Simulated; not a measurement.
C2H7BSe, SMILES B[Se]CC: vertical energies of changing the electron count, run with the program's Python interface.

`ip_c2h7bse.py`:
```python
"""Removing and adding an electron on C2H7BSe at fixed geometry."""

import dft


def total_energy(molecule, charge=0, unpaired=0):
    calc = molecule.calculation().basis(gaussian="def2-SVPD").functional("cam_b3lyp").accuracy("medium")
    if charge:
        calc = calc.charge(charge)
    if unpaired:
        calc = calc.spin("collinear", total=unpaired)
    report = calc.run(threads=1, pin="off").report
    if report["published_state_doubts"]:
        print("  doubts:", report["published_state_doubts"])
    return report["free_energy_ev"]

molecule = (
    dft.Crystal.molecule()
    .atom("B", [-0.4163, 2.2839, -0.5987])
    .atom("Se", [1.0486, 1.0298, -0.3355])
    .atom("C", [-0.2101, -0.4122, 0.1007])
    .atom("C", [0.6761, -1.6728, 0.4154])
    .atom("H", [-0.9639, 2.4254, -1.6925])
    .atom("H", [-0.8706, 2.9801, 0.2972])
    .atom("H", [-0.7503, -0.1251, 1.0087])
    .atom("H", [-0.823, -0.5806, -0.7477])
    .atom("H", [-0.0991, -2.4855, 0.716])
    .atom("H", [1.2854, -1.5141, 1.3034])
    .atom("H", [1.1885, -1.9859, -0.4463])
)

# total-energy differences at one geometry
parent = total_energy(molecule, 0, 0)
cation = total_energy(molecule, 1, 1)
print(f"E(N)   = {parent:.5f} eV")
print(f"E(N-1) = {cation:.5f} eV  (1 unpaired)")
print(f"vertical ionisation energy {cation - parent:.3f} eV")
anion = total_energy(molecule, -1, 1)
print(f"E(N+1) = {anion:.5f} eV  (1 unpaired)")
print(f"vertical electron affinity {parent - anion:.3f} eV" + ("" if anion < parent else " (unbound in this basis)"))
print(f"fundamental gap IP - EA = {cation + anion - 2 * parent:.3f} eV")
```

What does it cost to change the electron count at this fixed geometry?

At this unrelaxed geometry removing an electron costs 8.34 eV and adding one releases 0.51 eV.

The run itself:

```console
$ python ip_c2h7bse.py
E(N)   = -68204.65191 eV
E(N-1) = -68196.31640 eV  (1 unpaired)
vertical ionisation energy 8.336 eV
E(N+1) = -68205.15755 eV  (1 unpaired)
vertical electron affinity 0.506 eV
fundamental gap IP - EA = 7.830 eV
```

The settings weren't tested for convergence. The geometry is a force-field or estimated start, not a minimum of this method, and the basis set is short of its limit. All parts are taken at fixed geometry, without zero-point energy. At an unrelaxed start these energies can be a whole eV from those at the minimum, and a small affinity can change sign. It ran for 39 s on 1 thread of Arm Neoverse V2, on a shared host, peak memory 0.73 GiB.

(Lines on the test bed's own set-up are left out of the output.)
